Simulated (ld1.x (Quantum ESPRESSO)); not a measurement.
# Lu: generating and testing a PAW potential, part 2 of 2

Do these settings give a usable potential? It is generated, then checked for transferability, scattering, ghosts and hardness.

ld1.x (Quantum ESPRESSO) 7.5; PBEsol, scalar-relativistic. The steps go on from the part before.

## 3. Testing the new file in other configurations

The input, Lu.test.in:

```
 &input
   title='Lu', zed=71., rel=1, dft='PBESOL', iswitch=2,
   config='[Xe] 4f14 5d1 6s1.5 6p0.5'
 /
 &test
   file_pseudo='Lu.UPF', nconf=8,
   configts(1)='4f14 5s2 5p6 5d1 6s1.5 6p0.5',
   configts(2)='4f14 5s2 5p6 5d1 6s2 6p0',
   configts(3)='4f14 5s2 5p6 5d1 6s1 6p0',
   configts(4)='4f14 5s2 5p6 5d1 6s0 6p0',
   configts(5)='4f13 5s2 5p6 5d2 6s2 6p0',
   configts(6)='4f14 5s2 5p6 5d2 6s0 6p0',
   configts(7)='4f14 5s1 5p6 5d1 6s2 6p0',
   configts(8)='4f14 5s2 5p6 5d0 6s2 6p0'
 /
```

On the command line:

```console
ld1.x < Lu.test.in > Lu.test.out
```

Lu.test.out, the pseudopotential blocks, each with the warnings that came before it:

```text
     ---------------------- Testing the pseudopotential ----------------------

     Lu
     scalar relativistic calculation

     atomic number is 71.00   valence charge is 25.00
     dft =SLA  PW   PSX  PSC   lsd =0 sic =0 latt =0  beta=0.20 tr2=1.0E-14
     mesh =1271 r(mesh) = 100.71756 xmin = -7.00 dx = 0.01250

     n l     nl             e AE (Ry)        e PS (Ry)    De AE-PS (Ry)
     4 3     4F   1(14.00)       -0.76432       -0.76429       -0.00003
     1 0     5S   1( 2.00)       -4.54524       -4.54525        0.00000
     2 1     5P   1( 6.00)       -2.38351       -2.38352        0.00000
     3 2     5D   1( 1.00)       -0.17147       -0.17147       -0.00000
     2 0     6S   1( 1.50)       -0.37615       -0.37615       -0.00000
     3 1     6P   1( 0.50)       -0.12257       -0.12256       -0.00000

     eps = 1.4E-15  iter = 12

     Etot =  -29117.644725 Ry,  -14558.822362 Ha, -396165.738589 eV
     Etotps = -1070.866798 Ry,    -535.433399 Ha,  -14569.885033 eV

     Ekin =     984.739735 Ry,     492.369868 Ha,   13398.066647 eV
     Encl =   -1992.202649 Ry,    -996.101324 Ha,  -27105.297880 eV
     Ehrt =     527.897531 Ry,     263.948766 Ha,    7182.411814 eV
     Ecxc =    -591.301416 Ry,    -295.650708 Ha,   -8045.065614 eV
     (Ecc =     -74.200061 Ry,     -37.100031 Ha,   -1009.543260 eV)

     ---------------------- End of pseudopotential test ----------------------

     ---------------------- Testing the pseudopotential ----------------------

     Lu
     scalar relativistic calculation

     atomic number is 71.00   valence charge is 25.00
     dft =SLA  PW   PSX  PSC   lsd =0 sic =0 latt =0  beta=0.20 tr2=1.0E-14
     mesh =1271 r(mesh) = 100.71756 xmin = -7.00 dx = 0.01250

     n l     nl             e AE (Ry)        e PS (Ry)    De AE-PS (Ry)
     4 3     4F   1(14.00)       -0.70939       -0.70864       -0.00076
     1 0     5S   1( 2.00)       -4.48969       -4.48903       -0.00065
     2 1     5P   1( 6.00)       -2.32834       -2.32782       -0.00053
     3 2     5D   1( 1.00)       -0.12991       -0.12978       -0.00013
     2 0     6S   1( 2.00)       -0.34365       -0.34362       -0.00003
     3 1     6P   1( 0.00)       -0.09697       -0.09696       -0.00001

     eps = 8.8E-15  iter = 27

     Etot =  -29117.769752 Ry,  -14558.884876 Ha, -396167.439666 eV
     Etotps = -1070.991836 Ry,    -535.495918 Ha,  -14571.586253 eV
     dEtot_ae =      -0.125027 Ry
     dEtot_ps =      -0.125037 Ry,   Delta E=       0.000010 Ry

     Ekin =     984.925542 Ry,     492.462771 Ha,   13400.594673 eV
     Encl =   -1993.809694 Ry,    -996.904847 Ha,  -27127.162843 eV
     Ehrt =     529.244355 Ry,     264.622177 Ha,    7200.736280 eV
     Ecxc =    -591.352038 Ry,    -295.676019 Ha,   -8045.754363 eV
     (Ecc =     -74.200061 Ry,     -37.100031 Ha,   -1009.543260 eV)

     ---------------------- End of pseudopotential test ----------------------

     ---------------------- Testing the pseudopotential ----------------------

     Lu
     scalar relativistic calculation

     atomic number is 71.00   valence charge is 25.00
     dft =SLA  PW   PSX  PSC   lsd =0 sic =0 latt =0  beta=0.20 tr2=1.0E-14
     mesh =1271 r(mesh) = 100.71756 xmin = -7.00 dx = 0.01250

     n l     nl             e AE (Ry)        e PS (Ry)    De AE-PS (Ry)
     4 3     4F   1(14.00)       -1.20411       -1.21868        0.01458  !
     1 0     5S   1( 2.00)       -4.98515       -5.00485        0.01970  !
     2 1     5P   1( 6.00)       -2.82377       -2.83920        0.01543  !
     3 2     5D   1( 1.00)       -0.58079       -0.57844       -0.00235
     2 0     6S   1( 1.00)       -0.75168       -0.74323       -0.00845  !
     3 1     6P   1( 0.00)       -0.44006       -0.43092       -0.00913  !

     eps = 7.2E-15  iter = 37

     Etot =  -29117.226674 Ry,  -14558.613337 Ha, -396160.050714 eV
     Etotps = -1070.452846 Ry,    -535.226423 Ha,  -14564.252926 eV
     dEtot_ae =       0.418051 Ry
     dEtot_ps =       0.413952 Ry,   Delta E=       0.004099 Ry

     Ekin =     981.347320 Ry,     490.673660 Ha,   13351.910482 eV
     Encl =   -1977.689754 Ry,    -988.844877 Ha,  -26907.839880 eV
     Ehrt =     516.856293 Ry,     258.428147 Ha,    7032.188114 eV
     Ecxc =    -590.966706 Ry,    -295.483353 Ha,   -8040.511641 eV
     (Ecc =     -74.200061 Ry,     -37.100031 Ha,   -1009.543260 eV)

     ---------------------- End of pseudopotential test ----------------------

     ---------------------- Testing the pseudopotential ----------------------

     Lu
     scalar relativistic calculation

     atomic number is 71.00   valence charge is 25.00
     dft =SLA  PW   PSX  PSC   lsd =0 sic =0 latt =0  beta=0.20 tr2=1.0E-14
     mesh =1271 r(mesh) = 100.71756 xmin = -7.00 dx = 0.01250

     n l     nl             e AE (Ry)        e PS (Ry)    De AE-PS (Ry)
     4 3     4F   1(14.00)       -1.78859       -1.80542        0.01683  !
     1 0     5S   1( 2.00)       -5.57150       -5.59206        0.02056  !
     2 1     5P   1( 6.00)       -3.40712       -3.42051        0.01340  !
     3 2     5D   1( 1.00)       -1.10342       -1.08859       -0.01483  !
     2 0     6S   1( 0.00)       -1.19811       -1.15872       -0.03939  !
     3 1     6P   1( 0.00)       -0.82259       -0.78176       -0.04083  !

     eps = 4.0E-15  iter = 30

     Etot =  -29116.254984 Ry,  -14558.127492 Ha, -396146.830207 eV
     Etotps = -1069.501550 Ry,    -534.750775 Ha,  -14551.309879 eV
     dEtot_ae =       1.389740 Ry
     dEtot_ps =       1.365249 Ry,   Delta E=       0.024492 Ry

     Ekin =     976.651160 Ry,     488.325580 Ha,   13288.015969 eV
     Encl =   -1958.742150 Ry,    -979.371075 Ha,  -26650.044601 eV
     Ehrt =     503.157331 Ry,     251.578666 Ha,    6845.804245 eV
     Ecxc =    -590.567891 Ry,    -295.283945 Ha,   -8035.085492 eV
     (Ecc =     -74.200061 Ry,     -37.100031 Ha,   -1009.543260 eV)

     ---------------------- End of pseudopotential test ----------------------

     Warning: n=1, l=0 expected 0 nodes, found 1
     Warning: n=2, l=1 expected 0 nodes, found 2
     ---------------------- Testing the pseudopotential ----------------------

     Lu
     scalar relativistic calculation

     atomic number is 71.00   valence charge is 25.00
     dft =SLA  PW   PSX  PSC   lsd =0 sic =0 latt =0  beta=0.20 tr2=1.0E-14
     mesh =1271 r(mesh) = 100.71756 xmin = -7.00 dx = 0.01250

     n l     nl             e AE (Ry)        e PS (Ry)    De AE-PS (Ry)
     4 3     4F   1(13.00)       -1.23542       -1.23652        0.00109
     1 0     5S   1( 2.00)       -4.79206       -4.75466       -0.03739  !
     2 1     5P   1( 6.00)       -2.56361       -2.53635       -0.02725  !
     3 2     5D   1( 2.00)       -0.20786       -0.19070       -0.01716  !
     2 0     6S   1( 2.00)       -0.36985       -0.37838        0.00853  !
     3 1     6P   1( 0.00)       -0.10034       -0.11249        0.01215  !

     eps = 1.8E-15  iter = 42

     Etot =  -29116.966523 Ry,  -14558.483261 Ha, -396156.511179 eV
     Etotps = -1070.140418 Ry,    -535.070209 Ha,  -14560.002124 eV
     dEtot_ae =       0.678202 Ry
     dEtot_ps =       0.726380 Ry,   Delta E=      -0.048178 Ry

     Ekin =     979.854509 Ry,     489.927254 Ha,   13331.599753 eV
     Encl =   -1979.626471 Ry,    -989.813236 Ha,  -26934.190266 eV
     Ehrt =     520.034974 Ry,     260.017487 Ha,    7075.436270 eV
     Ecxc =    -590.403430 Ry,    -295.201715 Ha,   -8032.847881 eV
     (Ecc =     -74.200061 Ry,     -37.100031 Ha,   -1009.543260 eV)

     ---------------------- End of pseudopotential test ----------------------

     ---------------------- Testing the pseudopotential ----------------------

     Lu
     scalar relativistic calculation

     atomic number is 71.00   valence charge is 25.00
     dft =SLA  PW   PSX  PSC   lsd =0 sic =0 latt =0  beta=0.20 tr2=1.0E-14
     mesh =1271 r(mesh) = 100.71756 xmin = -7.00 dx = 0.01250

     n l     nl             e AE (Ry)        e PS (Ry)    De AE-PS (Ry)
     4 3     4F   1(14.00)       -1.07243       -1.06857       -0.00386
     1 0     5S   1( 2.00)       -4.84897       -4.84510       -0.00387
     2 1     5P   1( 6.00)       -2.69669       -2.69361       -0.00308
     3 2     5D   1( 2.00)       -0.49899       -0.49824       -0.00075
     2 0     6S   1( 0.00)       -0.69530       -0.69531        0.00001
     3 1     6P   1( 0.00)       -0.40277       -0.40290        0.00013

     eps = 6.3E-15  iter = 28

     Etot =  -29117.042630 Ry,  -14558.521315 Ha, -396157.546669 eV
     Etotps = -1070.264045 Ry,    -535.132022 Ha,  -14561.684151 eV
     dEtot_ae =       0.602095 Ry
     dEtot_ps =       0.602754 Ry,   Delta E=      -0.000659 Ry

     Ekin =     984.049338 Ry,     492.024669 Ha,   13388.673307 eV
     Encl =   -1983.462171 Ry,    -991.731085 Ha,  -26986.377618 eV
     Ehrt =     520.360911 Ry,     260.180456 Ha,    7079.870874 eV
     Ecxc =    -591.212123 Ry,    -295.606061 Ha,   -8043.850714 eV
     (Ecc =     -74.200061 Ry,     -37.100031 Ha,   -1009.543260 eV)

     ---------------------- End of pseudopotential test ----------------------
```

2 tests gave no usable energy difference (4f14 5s1 5p6 5d1 6s2 6p0; 4f14 5s2 5p6 5d0 6s2 6p0); the test run stopped with "negative rho".

Excitation and ionisation energies from 4f14 5s2 5p6 5d1 6s1.5 6p0.5, with the error of the potential. A star marks tests that logged a warning. The frozen-core shift comes from a second all-electron run, not shown, with the core orbitals held at their reference shape; it is that run's ΔE less the relaxed one.

```csv
valence configuration,charge,ΔE all-electron (eV),error AE − PS (meV),frozen-core shift (meV)
4f14 5s2 5p6 5d1 6s2 6p0,0,-1.701,+0.1,-0.5
4f14 5s2 5p6 5d1 6s1 6p0,+1,5.688,+56,+2.2
4f14 5s2 5p6 5d1 6s0 6p0,+2,18.908,+333,+6.6
4f13 5s2 5p6 5d2 6s2 6p0 *,0,9.227,-655,n/a
4f14 5s2 5p6 5d2 6s0 6p0,+1,8.192,-9.0,n/a
```

## 4. Does it scatter like the atom?

Taken from the files of the generation run. The phase is arctan(r·u′/u) with u = r·R, unwrapped, with energies in Ry. A pole is an energy at which the radial function vanishes at the test radius. The pseudo phase is shifted by a multiple of π to meet the all-electron one at the reference energy. Levels narrower than the energy grid can be missing from the poles. Left out: s, p, where the overlap operator is not positive , so their phases aren't trusted. The last column is the largest difference on the grid between −1 and +1 Ry.

| channel | radius (bohr) | reference (Ry) | poles AE | poles PS | window around the reference with phases within 0.05 rad (Ry) | largest difference near zero (rad) |
| --- | --- | --- | --- | --- | --- | --- |
| d | 2.73 | -0.17 | 0.66 | 0.66, 4.67 | below 2.7 | 0.000 |
| f | 2.73 | -0.76 | -0.74, 3.89 | -0.74, 3.88 | the whole range | 0.001 |

Phases (rad) along the scan:

```
E (Ry)    f AE    f PS    d AE    d PS
 -7.00   1.440   1.440   1.431   1.431
 -6.48   1.435   1.435   1.425   1.425
 -5.96   1.430   1.430   1.418   1.418
 -5.44   1.424   1.424   1.411   1.411
 -4.92   1.418   1.418   1.402   1.402
 -4.40   1.410   1.410   1.392   1.392
 -3.88   1.401   1.401   1.379   1.379
 -3.36   1.391   1.391   1.363   1.363
 -2.84   1.379   1.379   1.342   1.342
 -2.32   1.363   1.363   1.313   1.313
 -1.80   1.343   1.343   1.268   1.268
 -1.28   1.312   1.312   1.185   1.185
 -0.76  -1.384  -1.383   0.964   0.963
 -0.24  -1.876  -1.876  -0.314  -0.314
  0.28  -1.958  -1.958  -1.399  -1.399
  0.80  -2.105  -2.105  -1.611  -1.611
  1.32  -2.482  -2.483  -1.721  -1.722
  1.84  -3.540  -3.543  -1.829  -1.831
  2.36  -4.282  -4.284  -1.996  -2.009
  2.88  -4.527  -4.528  -2.414  -2.521
  3.40  -4.643  -4.644  -3.560  -3.864
  3.92  -4.716  -4.717  -4.243  -4.418
  4.44  -4.777  -4.778  -4.462  -4.628
  4.96  -4.838  -4.840  -4.563  -4.871
```

## 5. Plane-wave convergence, by spherical Bessel functions

This step uses the generator's waves and projectors in a separate script. Basis: spherical Bessel functions vanishing at 20 bohr, q² up to the cutoff; potential fixed at the reference.

No cutoffs are read. The overlap operator is not positive in s, p (lowest eigenvalue -1.303), so the test is not defined there. The ghost test is not conclusive.

## 6. Outcome

What follows sums up all 2 parts.

| quantity | value |
| --- | --- |
| cutoffs | not determined |
| bound ghosts | not determined |
| largest test error (AE − PS) | -655 meV, for 4f13 5s2 5p6 5d2 6s2 6p0 (this test logged a warning) (2 tests unsolved) |
| largest phase difference near zero energy, channels read | 0.001 rad |
| lowest eigenvalue of the overlap (Bessel basis) | -1.303 (p) |
| density cutoff estimated by the generator | 948 Ry |

**Reading.** The overlap operator is not positive definite in s, p, so a plane-wave run would break down once the basis is large enough. The worst unpolarised test, 4f13 5s2 5p6 5d2 6s2 6p0, is off by 655 meV on 9.2 eV; by total energies transferability rates as poor. The test run broke off, so later configurations gave nothing; the verdict rests on few tests. No cutoffs are read. Ghosts could not be judged. Near zero energy the phases of the channels with partial waves that could be evaluated agree within 0.001 rad.

Time and hardware: the calculation behind this needed 4.1 s of wall time on one thread of Arm Neoverse V2. The machine was shared with other jobs.
